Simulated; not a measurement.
# Nb3Ga2: a trial structure relaxed

Where does Nb3Ga2 go from the start given, A-type sesquioxide type (P-3m1, No. 164)?

Computed with an electronic-structure code (DFT PBE, scalar-relativistic, plane waves, PAW, unless a step's input says otherwise).

1 further run of the same task is left out (it didn't finish).

### Step 1. The system as given

Symmetry: P-3m1, No. 164, trigonal system. Conventional cell: a = 3.949 Å, b = 3.949 Å, c = 6.145 Å, α = 90.00°, β = 90.00°, γ = 120.00°. Nb (site symmetry -3m) has 6 Ga at 2.73 Å as nearest neighbours. Nb (site symmetry 3m) is surrounded by 4 Ga at 2.38 to 2.46 Å. Ga (site symmetry 3m) is surrounded by 7 Nb at 2.38 to 2.73 Å.

As a file:

```
Nb Ga
1.0
     3.94933    0.00000    0.00000
    -1.97467    3.42022    0.00000
     0.00000    0.00000    6.14452
Nb Ga
3 2
Direct
  0.00000 0.00000 0.00000
  0.33333 0.66667 0.64500
  0.66667 0.33333 0.35500
  0.33333 0.66667 0.24500
  0.66667 0.33333 0.75500
```

### Step 2. A first look at the start

The input, input.yaml:

```yaml
crystal:
  lattice:
    - [3.9493308637, 0.0, 0.0]
    - [-1.9746654319, 3.4202208559, 0.0]
    - [0.0, 0.0, 6.1445173083]
  atoms:
    - { symbol: Nb, position: [0.0, 0.0, 0.0] }
    - { symbol: Nb, position: [0.3333333333, 0.6666666667, 0.645] }
    - { symbol: Nb, position: [0.6666666667, 0.3333333333, 0.355] }
    - { symbol: Ga, position: [0.3333333333, 0.6666666667, 0.245] }
    - { symbol: Ga, position: [0.6666666667, 0.3333333333, 0.755] }
basis:
  ecutwfc: 420
kpoints:
  mp_grid: { grid: [6, 6, 4] }
hamiltonian:
  xc: pbe
scf:
  occupations: { method: gaussian, width: 0.1 }
  lower_state_search: "off"
output:
  forces: true
  stress: true
  eigenvalues: true
```

Started as:

```sh
$ dft run input.yaml --threads 1 --pin off --max-ram 2560MiB --backend cpu --events-out ev --progress --plain --runs-dir out
```

The program printed, shortened:

```text
Warning: RAYON_NUM_THREADS=1 ignored (pool sized by the plan → 1); use --threads N
[...]
Pseudopotentials: kind: paw
Pseudopotential: Nb, paw, valence charge 13, recommended cutoff 420 eV (normal), Nb.paw
Pseudopotential: Ga, paw, valence charge 13, recommended cutoff 420 eV (normal), Ga.paw
Functional definition: PBE
[...]
Crystal: 5 atoms, lattice volume = 82.998 Å³
Basis set: ecut = 420 eV, 1641 PW (Γ), exchange–correlation on 54×54×90 points (8 copies of the dense FFT grid, shifted against one another)
Bands: 39, of which v1, the nominal top of the filled ones, is band 33 counted from 1 (32 counted from 0)
Symmetry: 12 space group operations
Space group: P-3m1 (ITA 164), of the structure as read, at distance tolerance 4.4e-5 Å
k-points: 24 of 144
[...]
SCF iter   1: F=—  HF=-21219.588333 eV  |F-HF|=—  |Δ(HF+E_count)|=         —  Δρ=4.65e-3  dr2=2.74e-2  ethr=1.77e-3  ⟨swp⟩=5.8  Hψ=3753  notcnv=0
[...]
SCF iter   8: F=-21219.584486 eV  HF=-21219.584486 eV  |F-HF|=6.58e-9  |Δ(HF+E_count)|=   1.35e-8  Δρ=2.57e-6  dr2=1.14e-8  ethr=1.54e-10  ⟨swp⟩=7.8  Hψ=3336  notcnv=0
[...]
SCF converged after 8 iterations
Free energy (F): -21219.584486 eV
[...]
E sigma→0 (E₀):  -21219.577716 eV
Entropy (-TS):   -0.013540 eV (-2.708 meV/atom)
Fermi energy:    16.102932 eV
[...]
--- Forces (eV/Å), atoms counted from 1 ---
  atom   1  Nb     0.00000000     0.00000000     0.00000000
  atom   2  Nb     0.00000000     0.00000000     0.36608454
  atom   3  Nb    -0.00000000    -0.00000000    -0.36608454
  atom   4  Ga     0.00000000     0.00000000    -4.41768314
  atom   5  Ga    -0.00000000    -0.00000000     4.41768314
[...]
--- Stress (GPa, compression-positive) ---
       30.078881      -0.000000       0.000000
       -0.000000      30.078881       0.000000
        0.000000       0.000000      30.071226
  P = ⅓ Tr σ = 30.0763 GPa (300.763 kbar)
--- Band table (eV; the first three rows and the last of 24) ---
[...]
```

Run time: 4.8 s. Hardware: 1 thread of Arm Neoverse V1, shared host; peak memory 0.37 GiB.

Read-out: pressure 30.1 GPa, largest force 4.42 eV/Å, gap on this mesh none (metal). With stress or forces this large, a rough relaxation on a coarse mesh goes ahead of the careful one.

### Step 3. Rough relaxation on the coarse mesh

input.yaml, as its differences from that of step 2:

```diff
@@ -24 +24,6 @@
   eigenvalues: true
+relax:
+  adjacent_minimum: "off"
+  f_tol: 0.04
+  max_steps: 70
+  cell: { stress_tol: 0.4 }
```

Started as:

```sh
$ dft run input.yaml --threads 1 --pin off --max-ram 2560MiB --backend cpu --events-out ev --progress --plain --runs-dir out
```

The program printed:

```text
Warning: RAYON_NUM_THREADS=1 ignored (pool sized by the plan → 1); use --threads N
Engine: dft, aarch64-unknown-linux-gnu
[... 4 set-up lines as earlier in the session ...]
  parameter kappa = 0.804
  parameter beta = 0.06672455060314922
  exchange = pbe_x(kappa = kappa, mu = beta*pi^2/3)
  correlation = pbe_c(beta = beta)
Crystal: 5 atoms, lattice volume = 82.998 Å³
Basis set: ecut = 420 eV, 1641 PW (Γ), exchange–correlation on 54×54×90 points (8 copies of the dense FFT grid, shifted against one another)
Bands: 39, of which v1, the nominal top of the filled ones, is band 33 counted from 1 (32 counted from 0)
[... 2 set-up lines as earlier in the session ...]
k-points: 24 of 144
Non-local potential: Nb, projectors of the file, l = 0: 3, l = 1: 2, l = 2: 2, l = 3: 1
Non-local potential: Ga, projectors of the file, l = 0: 2, l = 1: 2, l = 2: 3, l = 3: 1
PAW form: soft (Blöchl's): semilocal exchange-correlation on the pseudo side does not see the compensation charge
PAW one-centre angular grid: Nb, 590 points (default); XC on 64 Gauss nodes
PAW one-centre angular grid: Ga, 590 points (default); XC on 64 Gauss nodes
Initial density: superposition of atomic densities (neutral atoms: chi_scale 0, normalization atom), corrected by the library's trained network
Initial wavefunctions: pseudopotential atomic-orbital guess
Functional: x = pbe(κ = 0.804, μ = 0.2195149727645171), c = pbe(β = 0.06672455060314922)
SCF iter   1: F=—  HF=-21219.588333 eV  |F-HF|=—  |Δ(HF+E_count)|=         —  Δρ=4.65e-3  dr2=2.74e-2  ethr=1.77e-3  ⟨swp⟩=5.8  Hψ=3753  notcnv=0
preconditioner: auto → Kerker (q_TF=auto, 2.619 Å⁻¹)  [metal: Δε(μ)=0.062 eV  Ē_g=16.915 eV  σ=0.100 eV  W_gap=0.31  n_scr=22 (ndim 8)  ℏωp=31.3 eV  f_vac=0.000  D(μ)=2.76/eV (n_scr^D=22)]
SCF iter   2: F=—  HF=-21219.585915 eV  |F-HF|=—  |Δ(HF+E_count)|=   2.42e-3  Δρ=2.66e-3  dr2=9.97e-3  ethr=4.21e-5  ⟨swp⟩=1.1  Hψ=1132  notcnv=0
SCF iter   3: F=—  HF=-21219.584781 eV  |F-HF|=—  |Δ(HF+E_count)|=   1.13e-3  Δρ=7.07e-4  dr2=5.23e-4  ethr=1.53e-5  ⟨swp⟩=2.5  Hψ=1263  notcnv=0
SCF iter   4: F=—  HF=-21219.584531 eV  |F-HF|=—  |Δ(HF+E_count)|=   2.50e-4  Δρ=4.04e-4  dr2=1.66e-4  ethr=8.05e-7  ⟨swp⟩=2.0  Hψ=1337  notcnv=0
SCF iter   5: F=—  HF=-21219.584494 eV  |F-HF|=—  |Δ(HF+E_count)|=   3.71e-5  Δρ=1.25e-4  dr2=2.57e-5  ethr=2.55e-7  ⟨swp⟩=2.0  Hψ=1330  notcnv=0
SCF iter   6: F=—  HF=-21219.584486 eV  |F-HF|=—  |Δ(HF+E_count)|=   8.38e-6  Δρ=3.57e-5  dr2=1.68e-6  ethr=3.96e-8  ⟨swp⟩=2.0  Hψ=1099  notcnv=0
SCF iter   7: F=—  HF=-21219.584486 eV  |F-HF|=—  |Δ(HF+E_count)|=   4.13e-8  Δρ=9.16e-6  dr2=1.42e-7  ethr=2.58e-9  ⟨swp⟩=2.0  Hψ=1141  notcnv=0
SCF iter   8: F=-21219.584486 eV  HF=-21219.584486 eV  |F-HF|=6.58e-9  |Δ(HF+E_count)|=   1.34e-8  Δρ=2.57e-6  dr2=1.14e-8  ethr=1.54e-10  ⟨swp⟩=7.8  Hψ=3345  notcnv=0
SCF 1 converged in 8 iterations: F = -21219.584486 eV  dr2 = 1.14e-8
relax step   1: F+E_penalty+E_count = -21219.58448570 eV  Δ(F+E_penalty+E_count) = +0.000e0 eV  max|allowed force component| = 4.418e0 eV/Å  Δτ_max = 0.0000 Å  P = +30.076 GPa  Ω = 82.998 Å³  (8 SCF iters, dr2 threshold 1.00e-7 eV, accepted)
Crystal: 5 atoms, lattice volume = 94.646 Å³
Basis set: ecut = 420 eV, 1827 PW (Γ), exchange–correlation on 54×54×90 points (8 copies of the dense FFT grid, shifted against one another)
Initial density: handed on by an earlier stage of this run
Initial wavefunctions: those handed on with the density
SCF iter   1: F=—  HF=-21221.770521 eV  |F-HF|=—  |Δ(HF+E_count)|=         —  Δρ=2.87e-2  dr2=2.81e0  ethr=3.10e-3  ⟨swp⟩=6.6  Hψ=3961  notcnv=0
preconditioner: auto → Kerker (q_TF=auto, 2.563 Å⁻¹)  [metal: Δε(μ)=0.038 eV  Ē_g=9.784 eV  σ=0.100 eV  W_gap=0.21  n_scr=22 (ndim 8)  ℏωp=24.4 eV  f_vac=0.000  D(μ)=3.83/eV (n_scr^D=34)]
SCF iter   2: F=—  HF=-21221.600890 eV  |F-HF|=—  |Δ(HF+E_count)|=   1.70e-1  Δρ=1.42e-2  dr2=7.19e-1  ethr=3.10e-3  ⟨swp⟩=1.6  Hψ=1160  notcnv=0  defer=1
SCF iter   3: F=—  HF=-21221.549993 eV  |F-HF|=—  |Δ(HF+E_count)|=   5.09e-2  Δρ=3.93e-3  dr2=1.58e-2  ethr=1.11e-3  ⟨swp⟩=2.2  Hψ=1207  notcnv=0  defer=23
SCF iter   4: F=—  HF=-21221.538406 eV  |F-HF|=—  |Δ(HF+E_count)|=   1.16e-2  Δρ=1.70e-3  dr2=4.01e-3  ethr=2.43e-5  ⟨swp⟩=2.6  Hψ=1585  notcnv=0  defer=28
SCF iter   5: F=—  HF=-21221.538380 eV  |F-HF|=—  |Δ(HF+E_count)|=   2.65e-5  Δρ=5.59e-4  dr2=2.59e-4  ethr=6.18e-6  ⟨swp⟩=2.5  Hψ=1527  notcnv=0  defer=28
SCF iter   6: F=—  HF=-21221.538326 eV  |F-HF|=—  |Δ(HF+E_count)|=   5.37e-5  Δρ=1.26e-4  dr2=3.52e-5  ethr=3.99e-7  ⟨swp⟩=2.0  Hψ=1473  notcnv=0  defer=34
SCF iter   7: F=—  HF=-21221.538325 eV  |F-HF|=—  |Δ(HF+E_count)|=   8.21e-7  Δρ=3.65e-5  dr2=2.05e-6  ethr=5.41e-8  ⟨swp⟩=2.0  Hψ=1431  notcnv=0  defer=34
SCF iter   8: F=-21221.538325 eV  HF=-21221.538325 eV  |F-HF|=1.14e-7  |Δ(HF+E_count)|=   1.57e-7  Δρ=9.73e-6  dr2=1.73e-7  ethr=7.69e-10  ⟨swp⟩=10.8  Hψ=4653  notcnv=0
SCF 2 converged in 8 iterations: F = -21221.538325 eV  dr2 = 1.73e-7
relax step   2: F+E_penalty+E_count = -21221.53832515 eV  Δ(F+E_penalty+E_count) = -1.954e0 eV  max|allowed force component| = 1.223e0 eV/Å  Δτ_max = 0.1788 Å  P = +0.788 GPa  Ω = 94.646 Å³  energy of the carried Pulay correction = -3.321e-3 eV  (8 SCF iters, dr2 threshold 5.00e-7 eV, accepted)
Crystal: 5 atoms, lattice volume = 93.186 Å³
Basis set: ecut = 420 eV, 1779 PW (Γ), exchange–correlation on 54×54×90 points (8 copies of the dense FFT grid, shifted against one another)
iter 1 solved again at ethr=3.10e-4 eV; its pass at ethr=3.10e-3 eV (dr2=2.02e-1 eV) is discarded
SCF iter   1: F=—  HF=-21221.788014 eV  |F-HF|=—  |Δ(HF+E_count)|=         —  Δρ=1.16e-2  dr2=1.99e-1  ethr=3.10e-4  ⟨swp⟩=1.0  Hψ=4600  notcnv=0
preconditioner: auto → Kerker (q_TF=auto, 2.569 Å⁻¹)  [metal: Δε(μ)=0.034 eV  Ē_g=9.650 eV  σ=0.100 eV  W_gap=0.19  n_scr=22 (ndim 8)  ℏωp=24.6 eV  f_vac=0.000  D(μ)=4.92/eV (n_scr^D=42)]
SCF iter   2: F=—  HF=-21221.773433 eV  |F-HF|=—  |Δ(HF+E_count)|=   1.46e-2  Δρ=6.56e-3  dr2=5.19e-2  ethr=3.06e-4  ⟨swp⟩=1.0  Hψ=937  notcnv=0
SCF iter   3: F=—  HF=-21221.769426 eV  |F-HF|=—  |Δ(HF+E_count)|=   4.01e-3  Δρ=1.27e-3  dr2=9.56e-4  ethr=7.98e-5  ⟨swp⟩=2.9  Hψ=1431  notcnv=0
SCF iter   4: F=—  HF=-21221.768804 eV  |F-HF|=—  |Δ(HF+E_count)|=   6.22e-4  Δρ=5.82e-4  dr2=1.79e-4  ethr=1.47e-6  ⟨swp⟩=2.7  Hψ=1746  notcnv=0
SCF iter   5: F=—  HF=-21221.768820 eV  |F-HF|=—  |Δ(HF+E_count)|=   1.62e-5  Δρ=1.71e-4  dr2=2.09e-5  ethr=2.75e-7  ⟨swp⟩=2.2  Hψ=1372  notcnv=0
SCF iter   6: F=—  HF=-21221.768820 eV  |F-HF|=—  |Δ(HF+E_count)|=   2.41e-8  Δρ=3.09e-5  dr2=1.30e-6  ethr=3.22e-8  ⟨swp⟩=2.0  Hψ=1456  notcnv=0
SCF iter   7: F=-21221.768820 eV  HF=-21221.768820 eV  |F-HF|=1.95e-8  |Δ(HF+E_count)|=   8.16e-8  Δρ=7.81e-6  dr2=7.90e-8  ethr=7.69e-10  ⟨swp⟩=7.0  Hψ=4419  notcnv=0
SCF 3 converged in 7 iterations: F = -21221.768820 eV  dr2 = 7.90e-8
relax step   3: F+E_penalty+E_count = -21221.76882031 eV  Δ(F+E_penalty+E_count) = -2.305e-1 eV  max|allowed force component| = 2.162e-1 eV/Å  Δτ_max = 0.1376 Å  P = +0.914 GPa  Ω = 93.186 Å³  energy of the carried Pulay correction = -2.929e-3 eV  (7 SCF iters, dr2 threshold 5.00e-7 eV, accepted)
[... 13 lines left out ...]
relax step   4: F+E_penalty+E_count = -21221.92298602 eV  Δ(F+E_penalty+E_count) = -1.542e-1 eV  max|allowed force component| = 8.088e-2 eV/Å  Δτ_max = 0.0676 Å  P = +1.936 GPa  Ω = 91.695 Å³  energy of the carried Pulay correction = -2.522e-3 eV  (8 SCF iters, dr2 threshold 5.00e-7 eV, accepted)
[... 13 lines left out ...]
relax step   5: F+E_penalty+E_count = -21222.03394924 eV  Δ(F+E_penalty+E_count) = -1.110e-1 eV  max|allowed force component| = 2.744e-1 eV/Å  Δτ_max = 0.0523 Å  P = +2.378 GPa  Ω = 90.935 Å³  energy of the carried Pulay correction = -2.311e-3 eV  (8 SCF iters, dr2 threshold 5.00e-7 eV, accepted)
[... 12 lines left out ...]
relax step   6: F+E_penalty+E_count = -21222.06490252 eV  Δ(F+E_penalty+E_count) = -3.095e-2 eV  max|allowed force component| = 1.937e-1 eV/Å  Δτ_max = 0.0277 Å  P = +0.976 GPa  Ω = 91.558 Å³  energy of the carried Pulay correction = -2.484e-3 eV  (7 SCF iters, dr2 threshold 5.00e-7 eV, accepted)
[... 12 lines left out ...]
relax step   7: F+E_penalty+E_count = -21222.09509107 eV  Δ(F+E_penalty+E_count) = -3.019e-2 eV  max|allowed force component| = 4.713e-2 eV/Å  Δτ_max = 0.0250 Å  P = -0.013 GPa  Ω = 92.188 Å³  energy of the carried Pulay correction = -2.657e-3 eV  (7 SCF iters, dr2 threshold 5.00e-7 eV, accepted)
[... 11 lines left out ...]
relax step   8: F+E_penalty+E_count = -21222.09532637 eV  Δ(F+E_penalty+E_count) = -2.353e-4 eV  max|allowed force component| = 7.905e-3 eV/Å  Δτ_max = 0.0032 Å  P = -0.008 GPa  Ω = 92.202 Å³  energy of the carried Pulay correction = -2.661e-3 eV  (6 SCF iters, dr2 threshold 1.39e-7 eV, accepted)
Basis set: ecut = 420 eV, 1825 PW (Γ), exchange–correlation on 60×60×80 points (8 copies of the dense FFT grid, shifted against one another)
Initial wavefunctions: pseudopotential atomic-orbital guess (no wavefunctions were taken with the density)
iter 1 solved again at ethr=1.16e-7 eV; its pass at ethr=3.10e-3 eV (dr2=7.55e-5 eV) is discarded
SCF iter   1: F=—  HF=-21222.099066 eV  |F-HF|=—  |Δ(HF+E_count)|=         —  Δρ=1.76e-3  dr2=7.43e-5  ethr=1.16e-7  ⟨swp⟩=3.2  Hψ=5907  notcnv=0
preconditioner: auto → Kerker (q_TF=auto, 2.574 Å⁻¹)  [metal: Δε(μ)=0.055 eV  Ē_g=9.766 eV  σ=0.100 eV  W_gap=0.29  n_scr=22 (ndim 8)  ℏωp=24.8 eV  f_vac=0.000  D(μ)=3.06/eV (n_scr^D=22)]
SCF iter   2: F=—  HF=-21222.103847 eV  |F-HF|=—  |Δ(HF+E_count)|=   4.78e-3  Δρ=9.11e-4  dr2=3.12e-5  ethr=1.14e-7  ⟨swp⟩=2.0  Hψ=1292  notcnv=0
SCF iter   3: F=—  HF=-21222.105327 eV  |F-HF|=—  |Δ(HF+E_count)|=   1.48e-3  Δρ=3.01e-4  dr2=2.66e-6  ethr=4.80e-8  ⟨swp⟩=2.0  Hψ=1216  notcnv=0
SCF iter   4: F=—  HF=-21222.105517 eV  |F-HF|=—  |Δ(HF+E_count)|=   1.90e-4  Δρ=2.18e-5  dr2=1.44e-7  ethr=4.09e-9  ⟨swp⟩=2.0  Hψ=1314  notcnv=0
SCF iter   5: F=—  HF=-21222.105518 eV  |F-HF|=—  |Δ(HF+E_count)|=   6.84e-7  Δρ=3.91e-6  dr2=1.02e-8  ethr=2.22e-10  ⟨swp⟩=2.0  Hψ=1357  notcnv=0
SCF iter   6: F=-21222.105518 eV  HF=-21222.105518 eV  |F-HF|=2.13e-9  |Δ(HF+E_count)|=   4.65e-9  Δρ=1.44e-6  dr2=7.02e-10  ethr=4.92e-12  ⟨swp⟩=4.2  Hψ=3167  notcnv=0
SCF 9 converged in 6 iterations: F = -21222.105518 eV  dr2 = 7.02e-10
relax step   9: F+E_penalty+E_count = -21222.10551770 eV  Δ(F+E_penalty+E_count) = -1.019e-2 eV  max|allowed force component| = 7.711e-3 eV/Å  Δτ_max = 0.0000 Å  P = +0.192 GPa  Ω = 92.202 Å³  stress off target by 2.92e-1 GPa  SCF on the basis re-selected at this cell (its energy is not comparable with the rows above)  (6 SCF iters)
basis re-selected at this cell: Δ(F+E_penalty+E_count) = -1.019e-2 eV, ΔP = +0.200 GPa vs the last step (what re-selecting the basis moved, of the pressure what is left beyond the Pulay correction that the steps carried, after the strain that the cell walked since its last selection, with what the two solves' SCF thresholds leave and, on support functions, any second-order correction that the steps lacked; it is no measure of the basis error at this ecutwfc). The dense FFT grid was sized anew with the basis: this SCF ran on 30×30×40 points, the steps before it on 27×27×45, so part of this shift can come from that change (see relax.cell in the input reference). This SCF's stress stands 2.92e-1 GPa from its target on what of the cell is left free (relax.cell.stress_tol is 4.00e-1 GPa) and its largest allowed force component is 7.71e-3 eV/Å (relax.f_tol is 4.00e-2 eV/Å): within both
SCF converged after 6 iterations
Free energy (F): -21222.105518 eV
Harris-Foulkes:  -21222.105518 eV  (|F-HF|=2.13e-9)
Internal energy: -21222.090218 eV  (E = F + TS)
E sigma→0 (E₀):  -21222.097868 eV
Entropy (-TS):   -0.015300 eV (-3.060 meV/atom)
Fermi energy:    14.488491 eV
--- Per-component energies (eV) ---
  E_band       = -295.691173
  E_kinetic    = 1412.637590
  E_local      = -6067.874761  (includes V_loc(G=0)·N_el)
  E_nonlocal   = 1203.473710
  E_hartree    = 2521.480277
  E_xc         = -665.400501
  E_vxc        = -755.525924  (∫ρ·V_xc dr)
  E_paw        = -13190.217759  (= ΣΔE_a)
  E_vpaw       = -1131.362366  (= ΣTr[D̂ρ^β])
  E_aug_tail   = -0.000247  (compensation charges beyond the density's cutoff)
  E_ewald      = -6436.188528
  E_smearing   = -0.015300  (= −TS)
  E_closure    = -0.000000  (closes the sum)
  Σ components = -21222.105518   (vs F -21222.105518, Δ=0.00e0)
--- Forces (eV/Å), atoms counted from 1 ---
  atom   1  Nb     0.00000000    -0.00000000     0.00000000
  atom   2  Nb     0.00000000     0.00000000     0.00324807
  atom   3  Nb     0.00000000    -0.00000000    -0.00324807
  atom   4  Ga    -0.00000000     0.00000000     0.00771093
  atom   5  Ga     0.00000000    -0.00000000    -0.00771093
  max |Σ_I F_I| component: 2.78e-17 eV/Å
--- Stress (GPa, compression-positive) ---
        0.292494       0.000000      -0.000000
        0.000000       0.292494       0.000000
       -0.000000       0.000000      -0.009126
  P = ⅓ Tr σ = 0.1920 GPa (1.920 kbar)
--- Band table (eV; the first three rows and the last of 24) ---
  k-point 0: bands = ["-40.5420", "-40.4712", "-40.4407", "-16.6878", "-16.6581", "-16.6494", "-16.6494", "-16.6442", "-16.6442", "-16.4088", "-16.4012", "-16.4012", "0.0612", "0.0836", "0.0836", "0.1034", "0.1034", "0.1286", "0.1348", "0.1348", "0.2242", "0.2242", "5.2155", "8.6863", "10.8668", "11.3956", "11.3956", "12.3440", "12.3440", "12.6540", "12.6540", "15.8826", "15.8826", "15.8856", "15.8856", "15.9100", "16.0327", "17.0137", "17.0137"]
  k-point 1: bands = ["-40.5352", "-40.4869", "-40.4317", "-16.7255", "-16.7006", "-16.7006", "-16.5962", "-16.5726", "-16.5726", "-16.4371", "-16.4218", "-16.4218", "0.0824", "0.0874", "0.0874", "0.1071", "0.1071", "0.1329", "0.1329", "0.1359", "0.2228", "0.2228", "5.5123", "8.3662", "10.7437", "11.0390", "11.0390", "12.4640", "12.4640", "13.1676", "13.1676", "14.8129", "14.8808", "14.8808", "15.9091", "16.5327", "16.5327", "16.9220", "17.4663"]
  k-point 2: bands = ["-40.5227", "-40.5053", "-40.4259", "-16.7431", "-16.7201", "-16.7201", "-16.5234", "-16.5166", "-16.5166", "-16.4967", "-16.4586", "-16.4586", "0.0915", "0.0915", "0.1070", "0.1110", "0.1110", "0.1306", "0.1306", "0.1397", "0.2214", "0.2214", "5.9437", "7.8282", "10.7682", "10.8047", "10.8047", "12.7299", "12.7299", "13.1825", "13.1825", "14.3551", "15.2630", "15.2630", "15.6087", "15.6476", "15.6476", "16.2143", "18.5862"]
  k-point 23: bands = ["-40.5070", "-40.4725", "-40.4725", "-16.8142", "-16.8142", "-16.8024", "-16.4959", "-16.4919", "-16.4919", "-16.4348", "-16.4348", "-16.4326", "0.0757", "0.1035", "0.1035", "0.1111", "0.1214", "0.1214", "0.1291", "0.1620", "0.1620", "0.2198", "8.0233", "8.0233", "10.7361", "10.8081", "10.8081", "12.8818", "13.0836", "13.0836", "13.6887", "13.6887", "13.6901", "14.3249", "15.2564", "15.8582", "15.8582", "16.0918", "16.3981"]
--- Relaxed structure (8 steps of the walk, 8 accepted, 1 SCFs on fresh bases) ---
  F+E_penalty+E_count = -21222.10551770 eV   max|allowed force component| = 7.711e-3 eV/Å   (the final SCF, on the basis selected at the relaxed cell)
  cell:  # Å, volume = 92.2019 Å³
    - [4.395213947967392, 3.212671507992787e-11, 2.580698322778327e-32]
    - [-2.1976069740115185, 3.8063669339913937, -8.876554123916295e-33]
    - [4.015147390555183e-32, 7.23449980280213e-33, 5.511239838480065]
  atoms:
    - { symbol: Nb, position: [-4.6310482591550316e-34, -4.645583636415255e-34, 0.0] }
    - { symbol: Nb, position: [0.3333333333333334, 0.6666666666666667, 0.6592627137014258] }
    - { symbol: Nb, position: [0.6666666666666667, 0.33333333333333337, 0.34073728629857447] }
    - { symbol: Ga, position: [0.3333333333333334, 0.6666666666666667, 0.1773553865806217] }
    - { symbol: Ga, position: [0.6666666666666667, 0.33333333333333337, 0.8226446134193784] }
```

Wall time 54 s (1 thread of Arm Neoverse V1, shared host); peak memory 0.39 GiB.

Step by step:

| step | energy from step 1 (eV/cell) | largest force component (eV/Å) | pressure (GPa) | volume (Å³) |
| --- | --- | --- | --- | --- |
| 1 | 0.0000 | 4.4177 | 30.08 | 83.00 |
| 2 | -1.9538 | 1.2230 | 0.79 | 94.65 |
| 3 | -2.1843 | 0.2162 | 0.91 | 93.19 |
| 4 | -2.3385 | 0.0809 | 1.94 | 91.70 |
| 5 | -2.4495 | 0.2744 | 2.38 | 90.93 |
| 6 | -2.4804 | 0.1937 | 0.98 | 91.56 |
| 7 | -2.5106 | 0.0471 | -0.01 | 92.19 |
| 8 | -2.5108 | 0.0079 | -0.01 | 92.20 |
| 9 | -2.5210 | 0.0077 | 0.19 | 92.20 |

Step 1 is the start. Step 9 repeats the geometry before it on a plane-wave basis chosen anew for that cell, so its energy need not be comparable with the rows above.

|  | before | after | change |
| --- | --- | --- | --- |
| a (Å) | 3.949 | 4.395 | +11.3 % |
| b (Å) | 3.949 | 4.395 | +11.3 % |
| c (Å) | 6.145 | 5.511 | -10.3 % |
| volume (Å³/atom) | 16.60 | 18.44 | +11.1 % |
| shortest distance (Å) | 2.378 | 2.656 | +11.7 % |
| space group (0.01 Å) | P-3m1 | P-3m1 | same |

The run keeps the 12 symmetry operations of the start, so it could not have lowered the symmetry.

(Continued in part 2 of 2.)
